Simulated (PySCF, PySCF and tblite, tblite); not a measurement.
# C6H9BO: a scan of ring puckering, part 4 of 4

PySCF and tblite. Atoms count from 0.

### 18 Couplings, coordinate held at 21.5: B3LYP/6-31G*+pcJ-1

Job settings and geometry (Å):

```
{"job": {"kind": "j", "xc": "B3LYP", "basis": {"default": "6-31G*", "H": "pcJ-1"}, "nuclei": ["H"], "every": 2, "pop": false}, "charge": 0, "multiplicity": 1}
B      1.739854     1.122289     0.327817
C      0.683542     0.143079    -0.297226
C      1.746583    -0.854383    -0.280788
C      2.637400    -1.659434    -0.229962
C     -0.512972    -0.287500     0.538626
C     -1.681148     0.709297     0.545512
C     -2.208966    -0.185842    -0.575433
O     -1.383523    -1.252937    -0.106233
H      2.439993     1.735297    -0.378422
H      1.846582     1.193843     1.489481
H      0.379367     0.320823    -1.328823
H      3.390716    -2.390426    -0.217043
H     -0.179284    -0.660088     1.512211
H     -2.279790     0.640521     1.448323
H     -1.454569     1.747755     0.311056
H     -3.267964    -0.452195    -0.562999
H     -1.925038     0.141004    -1.580514
```

The log of the run:

```text
coarse grid: 14272 points
cycle   1  E = -333.9528989613  dE =  1.110e+00  |g| = 6.835e-01  |ddm| = 3.931e+00
cycle   2  E = -333.8295758057  dE =  1.233e-01  |g| = 1.058e+00  |ddm| = 1.578e+00
cycle   3  E = -334.0497028857  dE = -2.201e-01  |g| = 1.462e-01  |ddm| = 1.084e+00
cycle   4  E = -334.0540021066  dE = -4.299e-03  |g| = 4.982e-02  |ddm| = 1.705e-01
cycle   5  E = -334.0543566316  dE = -3.545e-04  |g| = 3.369e-02  |ddm| = 6.628e-02
cycle   6  E = -334.0546289141  dE = -2.723e-04  |g| = 8.262e-03  |ddm| = 3.246e-02
cycle   7  E = -334.0546465326  dE = -1.762e-05  |g| = 1.289e-03  |ddm| = 7.582e-03
cycle   8  E = -334.0546469808  dE = -4.483e-07  |g| = 1.978e-04  |ddm| = 1.505e-03
final grid: 138016 points
cycle   9  E = -333.9949846489  dE = -4.620e-05  |g| = 7.236e-03  |ddm| = 4.073e-02
cycle  10  E = -333.9949751254  dE =  9.524e-06  |g| = 9.944e-03  |ddm| = 1.511e-02
cycle  11  E = -333.9949971264  dE = -2.200e-05  |g| = 1.942e-03  |ddm| = 9.040e-03
cycle  12  E = -333.9949979428  dE = -8.164e-07  |g| = 5.105e-04  |ddm| = 1.863e-03
cycle  13  E = -333.9949979967  dE = -5.389e-08  |g| = 2.448e-04  |ddm| = 6.133e-04
cycle  14  E = -333.9949980105  dE = -1.381e-08  |g| = 4.676e-05  |ddm| = 2.305e-04
cycle  15  E = -333.9949980110  dE = -5.091e-10  |g| = 1.087e-05  |ddm| = 5.771e-05
converged SCF energy = -333.9949980110

Indirect spin-spin couplings (Hz)
  i      j    bonds     total        FC       PSO       DSO        SD
  8 H    9 H    2      3.100     3.984     1.106    -1.990         -
  8 H   10 H    3      7.004     7.005     0.059    -0.059         -
  8 H   11 H    5     -0.175     0.214     0.506    -0.895         -
  8 H   12 H    4     -0.797    -0.399     0.707    -1.105         -
  8 H   13 H    5     -0.177     0.124     0.643    -0.944         -
  8 H   15 H    6     -0.158     0.141     0.680    -0.979         -
  9 H   10 H    3      8.280     9.068     1.226    -2.013         -
  9 H   12 H    4      0.262    -0.169    -0.786     1.217         -
  9 H   15 H    6     -0.202     0.103     0.722    -1.027         -
  9 H   16 H    6     -0.217     0.019     0.553    -0.789         -
 10 H   11 H    4     -4.755    -4.227     0.957    -1.485         -
 10 H   12 H    3      9.791    10.604     1.775    -2.588         -
 10 H   13 H    4     -0.951    -0.431     1.207    -1.727         -
 10 H   15 H    5     -0.608    -0.246     0.796    -1.158         -
 10 H   16 H    5      0.514    -0.342    -1.964     2.820         -
 11 H   12 H    5     -0.170     0.136     0.299    -0.604         -
 11 H   13 H    6     -0.310    -0.022     0.572    -0.860         -
 11 H   14 H    6     -0.271     0.024     0.610    -0.904         -
 11 H   15 H    7     -0.351    -0.059     0.564    -0.856         -
 11 H   16 H    7     -0.271    -0.014     0.430    -0.687         -
 12 H   13 H    3      8.649     8.474    -0.071     0.246         -
 12 H   14 H    3      1.051     1.582     1.207    -1.738         -
 12 H   15 H    4      1.321     1.960     1.357    -1.997         -
 12 H   16 H    4     -1.397    -0.545     1.638    -2.489         -
 13 H   14 H    2     -9.927    -9.481     1.982    -2.429         -
 13 H   15 H    3      8.489     8.445     0.141    -0.097         -
 13 H   16 H    3      9.559    10.463     1.800    -2.704         -
 14 H   15 H    3      1.051     1.646     1.280    -1.875         -
 14 H   16 H    3      5.239     5.170     0.113    -0.043         -
 15 H   16 H    2     -6.027    -5.569     1.790    -2.247         -
```

It took 29 s on 1 thread of Intel Xeon Platinum 8488C, shared host; peak memory 0.98 GiB.

This run: HOMO -6.73 eV, LUMO -1.25 eV; dipole 0.79 D.

### 19 Couplings, coordinate held at -22: B3LYP/6-31G*+pcJ-1

Job settings and geometry (Å):

```
{"job": {"kind": "j", "xc": "B3LYP", "basis": {"default": "6-31G*", "H": "pcJ-1"}, "nuclei": ["H"], "every": 2, "pop": false}, "charge": 0, "multiplicity": 1}
B      1.766932     1.086434     0.609339
C      0.872736     0.228212    -0.356200
C      1.872231    -0.828537    -0.260735
C      2.697600    -1.691423    -0.130406
C     -0.489426    -0.233439     0.127583
C     -1.597299     0.820338     0.253766
C     -2.457321    -0.293199    -0.342769
O     -1.287452    -0.910180    -0.877944
H      2.622009     1.746812     0.165641
H      1.603559     1.011039     1.764209
H      0.790963     0.551849    -1.395017
H      3.401995    -2.466591    -0.061308
H     -0.403124    -0.861455     1.022492
H     -1.843974     1.189385     1.246304
H     -1.450233     1.645900    -0.436657
H     -2.928663    -0.927305     0.416191
H     -3.180969    -0.032441    -1.117252
```

The log of the run:

```text
coarse grid: 14272 points
cycle   1  E = -333.9546643107  dE =  1.103e+00  |g| = 6.858e-01  |ddm| = 3.913e+00
cycle   2  E = -333.8262865265  dE =  1.284e-01  |g| = 1.070e+00  |ddm| = 1.616e+00
cycle   3  E = -334.0524631958  dE = -2.262e-01  |g| = 1.438e-01  |ddm| = 1.102e+00
cycle   4  E = -334.0566956734  dE = -4.232e-03  |g| = 4.315e-02  |ddm| = 1.550e-01
cycle   5  E = -334.0570053721  dE = -3.097e-04  |g| = 2.624e-02  |ddm| = 5.412e-02
cycle   6  E = -334.0571574571  dE = -1.521e-04  |g| = 9.223e-03  |ddm| = 2.712e-02
cycle   7  E = -334.0571796745  dE = -2.222e-05  |g| = 1.284e-03  |ddm| = 8.306e-03
cycle   8  E = -334.0571801161  dE = -4.415e-07  |g| = 2.082e-04  |ddm| = 1.482e-03
final grid: 138016 points
cycle   9  E = -333.9972263798  dE = -4.451e-05  |g| = 6.797e-03  |ddm| = 3.734e-02
cycle  10  E = -333.9972196618  dE =  6.718e-06  |g| = 8.915e-03  |ddm| = 1.380e-02
cycle  11  E = -333.9972376322  dE = -1.797e-05  |g| = 1.806e-03  |ddm| = 7.893e-03
cycle  12  E = -333.9972383359  dE = -7.037e-07  |g| = 4.398e-04  |ddm| = 1.663e-03
cycle  13  E = -333.9972383727  dE = -3.676e-08  |g| = 2.410e-04  |ddm| = 5.561e-04
cycle  14  E = -333.9972383862  dE = -1.357e-08  |g| = 4.334e-05  |ddm| = 2.225e-04
cycle  15  E = -333.9972383867  dE = -4.462e-10  |g| = 1.017e-05  |ddm| = 5.097e-05
converged SCF energy = -333.9972383867

Indirect spin-spin couplings (Hz)
  i      j    bonds     total        FC       PSO       DSO        SD
  8 H    9 H    2      3.319     4.216     1.109    -2.006         -
  8 H   10 H    3      7.093     7.109     0.121    -0.136         -
  8 H   11 H    5     -0.158     0.226     0.508    -0.892         -
  8 H   12 H    4     -0.841    -0.438     0.721    -1.124         -
  8 H   13 H    5     -0.154     0.048     0.366    -0.568         -
  8 H   15 H    6     -0.303    -0.011     0.658    -0.950         -
  9 H   10 H    3      8.513     9.297     1.246    -2.030         -
  9 H   12 H    4      0.207    -0.164    -0.664     1.034         -
  9 H   13 H    5      0.344     0.162    -0.380     0.563         -
  9 H   16 H    6     -0.222     0.054     0.677    -0.952         -
 10 H   11 H    4     -4.795    -4.261     0.977    -1.511         -
 10 H   12 H    3      8.340     9.124     1.752    -2.537         -
 10 H   13 H    4     -0.467    -0.070     0.962    -1.359         -
 10 H   14 H    4      0.227    -0.263    -0.902     1.392         -
 10 H   15 H    5     -0.173     0.309     1.096    -1.578         -
 10 H   16 H    5     -0.356    -0.187     0.357    -0.527         -
 11 H   13 H    6     -0.272     0.003     0.532    -0.807         -
 11 H   14 H    6     -0.273     0.024     0.612    -0.909         -
 11 H   15 H    7     -0.229    -0.006     0.391    -0.613         -
 11 H   16 H    7     -0.346    -0.066     0.537    -0.817         -
 12 H   13 H    3      4.902     4.761     0.038     0.103         -
 12 H   14 H    3      8.673     9.524     1.757    -2.608         -
 12 H   15 H    4     -0.153    -0.395    -0.515     0.756         -
 12 H   16 H    4     -1.706    -0.895     1.591    -2.402         -
 13 H   14 H    2     -9.788    -9.355     1.959    -2.393         -
 13 H   15 H    3      5.074     5.035     0.186    -0.146         -
 13 H   16 H    3      0.931     1.532     1.288    -1.888         -
 14 H   15 H    3      9.446    10.355     1.820    -2.729         -
 14 H   16 H    3      8.507     8.461     0.131    -0.085         -
 15 H   16 H    2     -5.232    -4.724     1.864    -2.373         -
```

Wall time 32 s (1 thread of Intel Xeon Platinum 8488C, shared host); peak memory 0.98 GiB.

In short: HOMO -6.75 eV, LUMO -1.29 eV; dipole 0.91 D.

### 20 Couplings, coordinate held at 7.6: B3LYP/6-31G*+pcJ-1

Job settings and geometry (Å):

```
{"job": {"kind": "j", "xc": "B3LYP", "basis": {"default": "6-31G*", "H": "pcJ-1"}, "nuclei": ["H"], "every": 2, "pop": false}, "charge": 0, "multiplicity": 1}
B      1.768107     1.115426     0.427252
C      0.751141     0.169933    -0.304726
C      1.805117    -0.836699    -0.273788
C      2.682864    -1.654324    -0.202330
C     -0.501279    -0.293542     0.428639
C     -1.641326     0.735608     0.448730
C     -2.333116    -0.224788    -0.520551
O     -1.313484    -1.205798    -0.332723
H      2.513583     1.755142    -0.205273
H      1.802848     1.134728     1.595627
H      0.501114     0.394829    -1.342934
H      3.426156    -2.395284    -0.175887
H     -0.236312    -0.727492     1.398675
H     -2.135878     0.834629     1.410593
H     -1.390557     1.718271     0.057421
H     -3.314803    -0.599771    -0.220440
H     -2.377356     0.119321    -1.559145
```

The log of the run:

```text
coarse grid: 14272 points
cycle   1  E = -333.9580945223  dE =  1.098e+00  |g| = 6.837e-01  |ddm| = 3.938e+00
cycle   2  E = -333.8438785414  dE =  1.142e-01  |g| = 1.039e+00  |ddm| = 1.566e+00
cycle   3  E = -334.0550905033  dE = -2.112e-01  |g| = 1.402e-01  |ddm| = 1.057e+00
cycle   4  E = -334.0590700961  dE = -3.980e-03  |g| = 4.426e-02  |ddm| = 1.598e-01
cycle   5  E = -334.0593681453  dE = -2.980e-04  |g| = 2.879e-02  |ddm| = 5.808e-02
cycle   6  E = -334.0595601993  dE = -1.921e-04  |g| = 8.573e-03  |ddm| = 2.888e-02
cycle   7  E = -334.0595793163  dE = -1.912e-05  |g| = 1.236e-03  |ddm| = 7.723e-03
cycle   8  E = -334.0595797292  dE = -4.129e-07  |g| = 1.845e-04  |ddm| = 1.428e-03
final grid: 138016 points
cycle   9  E = -333.9995511315  dE = -4.177e-05  |g| = 6.903e-03  |ddm| = 3.641e-02
cycle  10  E = -333.9995443204  dE =  6.811e-06  |g| = 8.966e-03  |ddm| = 1.419e-02
cycle  11  E = -333.9995627947  dE = -1.847e-05  |g| = 1.785e-03  |ddm| = 8.294e-03
cycle  12  E = -333.9995634809  dE = -6.863e-07  |g| = 4.656e-04  |ddm| = 1.693e-03
cycle  13  E = -333.9995635254  dE = -4.450e-08  |g| = 2.290e-04  |ddm| = 5.654e-04
cycle  14  E = -333.9995635374  dE = -1.204e-08  |g| = 4.409e-05  |ddm| = 2.128e-04
cycle  15  E = -333.9995635379  dE = -4.560e-10  |g| = 9.829e-06  |ddm| = 5.316e-05
converged SCF energy = -333.9995635379

Indirect spin-spin couplings (Hz)
  i      j    bonds     total        FC       PSO       DSO        SD
  8 H    9 H    2      3.042     3.927     1.105    -1.991         -
  8 H   10 H    3      6.937     6.947     0.087    -0.098         -
  8 H   11 H    5     -0.172     0.217     0.509    -0.897         -
  8 H   12 H    4     -0.817    -0.418     0.708    -1.107         -
  8 H   13 H    5     -0.157     0.112     0.557    -0.826         -
  8 H   15 H    6     -0.175     0.131     0.692    -0.998         -
  8 H   16 H    6     -0.155    -0.023     0.319    -0.451         -
  9 H   10 H    3      8.379     9.169     1.233    -2.023         -
  9 H   12 H    4      0.249    -0.169    -0.761     1.180         -
  9 H   15 H    6     -0.232     0.033     0.645    -0.909         -
  9 H   16 H    6     -0.254    -0.001     0.606    -0.859         -
 10 H   11 H    4     -4.763    -4.232     0.966    -1.497         -
 10 H   12 H    3      9.212    10.023     1.777    -2.588         -
 10 H   13 H    4     -0.703    -0.218     1.147    -1.633         -
 10 H   14 H    4      0.159    -0.243    -0.692     1.094         -
 10 H   15 H    5     -0.465    -0.036     0.923    -1.353         -
 10 H   16 H    5      0.447     0.023    -0.985     1.409         -
 11 H   12 H    5     -0.155     0.149     0.290    -0.594         -
 11 H   13 H    6     -0.302    -0.018     0.560    -0.844         -
 11 H   14 H    6     -0.264     0.029     0.611    -0.904         -
 11 H   15 H    7     -0.314    -0.036     0.535    -0.813         -
 11 H   16 H    7     -0.253     0.009     0.466    -0.728         -
 12 H   13 H    3      9.453     9.242    -0.118     0.330         -
 12 H   14 H    3      3.579     4.205     1.389    -2.015         -
 12 H   15 H    4     -0.743    -0.271     0.952    -1.424         -
 12 H   16 H    4     -0.613     0.249     1.680    -2.543         -
 13 H   14 H    2    -11.760   -11.352     1.962    -2.370         -
 13 H   15 H    3      9.919     9.824     0.073     0.022         -
 13 H   16 H    3      7.823     8.630     1.658    -2.465         -
 14 H   15 H    3      3.942     4.633     1.459    -2.150         -
 14 H   16 H    3      8.674     8.545     0.015     0.114         -
 15 H   16 H    2     -6.427    -5.949     1.825    -2.303         -
```

It took 32 s on 1 thread of Intel Xeon Platinum 8488C, shared host; peak memory 0.98 GiB.

In short: HOMO -6.71 eV, LUMO -1.24 eV; dipole 0.88 D.

### 21 Couplings, coordinate held at 33.3: B3LYP/6-31G*+pcJ-1

Job settings and geometry (Å):

```
{"job": {"kind": "j", "xc": "B3LYP", "basis": {"default": "6-31G*", "H": "pcJ-1"}, "nuclei": ["H"], "every": 2, "pop": false}, "charge": 0, "multiplicity": 1}
B      1.728925     1.130537     0.258452
C      0.653977     0.138852    -0.317572
C      1.713046    -0.863437    -0.280248
C      2.599968    -1.672549    -0.229517
C     -0.509354    -0.248490     0.571139
C     -1.723620     0.685647     0.617242
C     -2.119698    -0.150979    -0.596318
O     -1.470792    -1.255196     0.031270
H      2.421664     1.710651    -0.481916
H      1.855256     1.241844     1.414702
H      0.353249     0.287063    -1.353252
H      3.349826    -2.406896    -0.209855
H     -0.128982    -0.596720     1.537531
H     -2.356156     0.471053     1.469668
H     -1.560305     1.758483     0.499372
H     -3.182725    -0.348848    -0.766102
H     -1.651858     0.149968    -1.533949
```

The log of the run:

```text
coarse grid: 14272 points
cycle   1  E = -333.9358976280  dE =  1.123e+00  |g| = 6.938e-01  |ddm| = 3.910e+00
cycle   2  E = -333.7757130125  dE =  1.602e-01  |g| = 1.142e+00  |ddm| = 1.675e+00
cycle   3  E = -334.0349254496  dE = -2.592e-01  |g| = 1.600e-01  |ddm| = 1.187e+00
cycle   4  E = -334.0400355201  dE = -5.110e-03  |g| = 6.175e-02  |ddm| = 1.930e-01
cycle   5  E = -334.0405977790  dE = -5.623e-04  |g| = 4.100e-02  |ddm| = 8.073e-02
cycle   6  E = -334.0410099201  dE = -4.121e-04  |g| = 8.081e-03  |ddm| = 3.766e-02
cycle   7  E = -334.0410266395  dE = -1.672e-05  |g| = 1.401e-03  |ddm| = 7.696e-03
cycle   8  E = -334.0410271651  dE = -5.256e-07  |g| = 2.356e-04  |ddm| = 1.640e-03
final grid: 138016 points
cycle   9  E = -333.9809157300  dE = -4.330e-05  |g| = 7.188e-03  |ddm| = 3.682e-02
cycle  10  E = -333.9809050096  dE =  1.072e-05  |g| = 1.018e-02  |ddm| = 1.515e-02
cycle  11  E = -333.9809279004  dE = -2.289e-05  |g| = 2.089e-03  |ddm| = 9.273e-03
cycle  12  E = -333.9809288498  dE = -9.494e-07  |g| = 4.934e-04  |ddm| = 1.969e-03
cycle  13  E = -333.9809288976  dE = -4.781e-08  |g| = 2.547e-04  |ddm| = 6.117e-04
cycle  14  E = -333.9809289127  dE = -1.508e-08  |g| = 5.042e-05  |ddm| = 2.365e-04
cycle  15  E = -333.9809289133  dE = -5.879e-10  |g| = 1.182e-05  |ddm| = 6.089e-05
converged SCF energy = -333.9809289133

Indirect spin-spin couplings (Hz)
  i      j    bonds     total        FC       PSO       DSO        SD
  8 H    9 H    2      3.161     4.045     1.112    -1.995         -
  8 H   10 H    3      7.095     7.084     0.033    -0.021         -
  8 H   11 H    5     -0.184     0.205     0.504    -0.893         -
  8 H   12 H    4     -0.765    -0.365     0.703    -1.103         -
  8 H   13 H    5     -0.214     0.108     0.692    -1.013         -
  8 H   15 H    6     -0.190     0.099     0.660    -0.948         -
  9 H   10 H    3      8.055     8.843     1.227    -2.015         -
  9 H   11 H    5     -0.154     0.231     0.498    -0.882         -
  9 H   12 H    4      0.300    -0.148    -0.823     1.272         -
  9 H   15 H    6     -0.181     0.140     0.751    -1.071         -
  9 H   16 H    6     -0.192     0.031     0.520    -0.743         -
 10 H   11 H    4     -4.741    -4.211     0.949    -1.478         -
 10 H   12 H    3     10.786    11.598     1.770    -2.582         -
 10 H   13 H    4     -1.168    -0.629     1.237    -1.776         -
 10 H   15 H    5     -0.642    -0.352     0.702    -0.992         -
 10 H   16 H    5      0.357    -0.800    -2.659     3.815         -
 11 H   12 H    5     -0.186     0.122     0.293    -0.600         -
 11 H   13 H    6     -0.315    -0.027     0.567    -0.856         -
 11 H   14 H    6     -0.285     0.011     0.606    -0.902         -
 11 H   15 H    7     -0.366    -0.069     0.571    -0.868         -
 11 H   16 H    7     -0.290    -0.031     0.419    -0.678         -
 12 H   13 H    3      7.490     7.338    -0.047     0.199         -
 12 H   14 H    3      0.032     0.508     1.092    -1.568         -
 12 H   15 H    4      4.256     4.967     1.562    -2.273         -
 12 H   16 H    4     -1.565    -0.735     1.578    -2.407         -
 13 H   14 H    2     -7.683    -7.202     1.995    -2.476         -
 13 H   15 H    3      6.502     6.525     0.227    -0.249         -
 13 H   16 H    3      9.127    10.096     1.894    -2.862         -
 14 H   15 H    3     -0.074     0.456     1.142    -1.672         -
 14 H   16 H    3      2.493     2.521     0.255    -0.282         -
 15 H   16 H    2     -5.249    -4.832     1.742    -2.158         -
```

Run time: 34 s. Hardware: 1 thread of Intel Xeon Platinum 8488C, shared host; peak memory 0.98 GiB.

Key values: HOMO -6.73 eV, LUMO -1.31 eV; dipole 0.80 D.

### 22 The scan in numbers

Job settings and geometry (Å):

```
{"job": {"smiles": "B[C@@H](C#C)[C@H]1CCO1", "charge": 0, "mult": 1, "motion": "ring puckering", "what": "4-membered ring", "atoms": [4, 5, 6, 7], "ring": [4, 5, 6, 7], "study": "scan", "drives": [{"terms": [["t", [4, 5, 6, 7], 1]], "values": [-40, -32, -24, -16, -8, 0, 8, 16, 24, 32, 40]}], "seed": 94, "jobs": [{"kind": "nmr", "xc": "CAM-B3LYP", "basis": "pcSseg-1", "solvent": "dimethylsulfoxide", "every": 1}, {"kind": "j", "xc": "B3LYP", "basis": {"default": "6-31G*", "H": "pcJ-1"}, "nuclei": ["H"], "every": 2}], "xc": "CAM-B3LYP", "basis": "pcSseg-1", "kind": "scan"}, "charge": 0, "multiplicity": 1}
B      1.769289     1.114873     0.485586
C      0.794588     0.182807    -0.318135
C      1.836497    -0.835453    -0.267705
C      2.701209    -1.665073    -0.182361
C     -0.493195    -0.290419     0.342259
C     -1.622157     0.750032     0.394368
C     -2.393677    -0.245579    -0.474408
O     -1.290575    -1.150587    -0.491267
H      2.545342     1.769767    -0.091803
H      1.743521     1.105553     1.654127
H      0.592528     0.434151    -1.360834
H      3.435549    -2.414260    -0.145058
H     -0.273953    -0.775837     1.300374
H     -2.041178     0.935104     1.379432
H     -1.383075     1.694626    -0.088028
H     -3.273821    -0.695626    -0.005959
H     -2.653890     0.097951    -1.480100
```

The log of the run:

```text
coordinate    xTB      DFT (kcal/mol)
   -34.00   10.562    9.423
   -28.30    5.769    4.679
   -22.00    2.701    1.932
   -15.10    0.969    0.492
    -7.70    0.182    0.021
    -0.10    0.000    0.000
     7.60    0.291    0.237
    14.80    1.248    0.962
    21.50    3.300    2.706
    27.60    6.892    6.147
    33.30   12.350   11.627
```

Shieldings (ppm) of atoms that vary much, hydrogens weighed ten times:

```
coordinate (°)  DFT energy (kcal/mol)     O7    H13     C1    H16     C5
         -34.0                   9.42  235.3  29.65  143.6  27.64  144.0
         -28.3                   4.68  253.8  29.56  142.8  27.54  145.7
         -22.0                   1.93  267.9  29.41  142.3  27.40  148.3
         -15.1                   0.49  279.7  29.19  141.0  27.23  150.9
          -7.7                   0.02  287.8  28.93  139.9  27.03  153.2
          -0.1                   0.00  291.9  28.67  139.7  26.84  154.3
           7.6                   0.24  291.8  28.47  140.6  26.69  153.8
          14.8                   0.96  287.1  28.34  143.1  26.61  152.1
          21.5                   2.71  278.8  28.29  146.2  26.60  149.9
          27.6                   6.15  267.2  28.31  148.9  26.62  147.8
          33.3                  11.63  251.6  28.35  150.6  26.65  146.2
```

Couplings (Hz) that vary most among those listed at every point:

```
coordinate (°)  H13–H16  H14–H15  H12–H14  H14–H16  H13–H15  H12–H13
         -34.0     -0.2      8.7      8.3      6.3      2.3      2.5
         -22.0      0.9      9.4      8.7      8.5      5.1      4.9
          -7.7      3.9      7.7      7.0     10.2      8.5      8.0
           7.6      7.8      3.9      3.6      8.7      9.9      9.5
          21.5      9.6      1.1      1.1      5.2      8.5      8.6
          33.3      9.1     -0.1      0.0      2.5      6.5      7.5
```

### 23 What came out

What follows sums up all 4 parts.

| quantity | value |
| --- | --- |
| energy range along the scan | DFT 11.63, xTB 12.35 kcal/mol |
| range of σ(O7) | 235.3 to 291.9 ppm |

In words: The coupling H13–H16 swings from -0.2 to 9.6 Hz along the coordinate. The DFT energy changes by 11.63 kcal/mol over the points computed, against kT of 0.59 kcal/mol at 298 K.
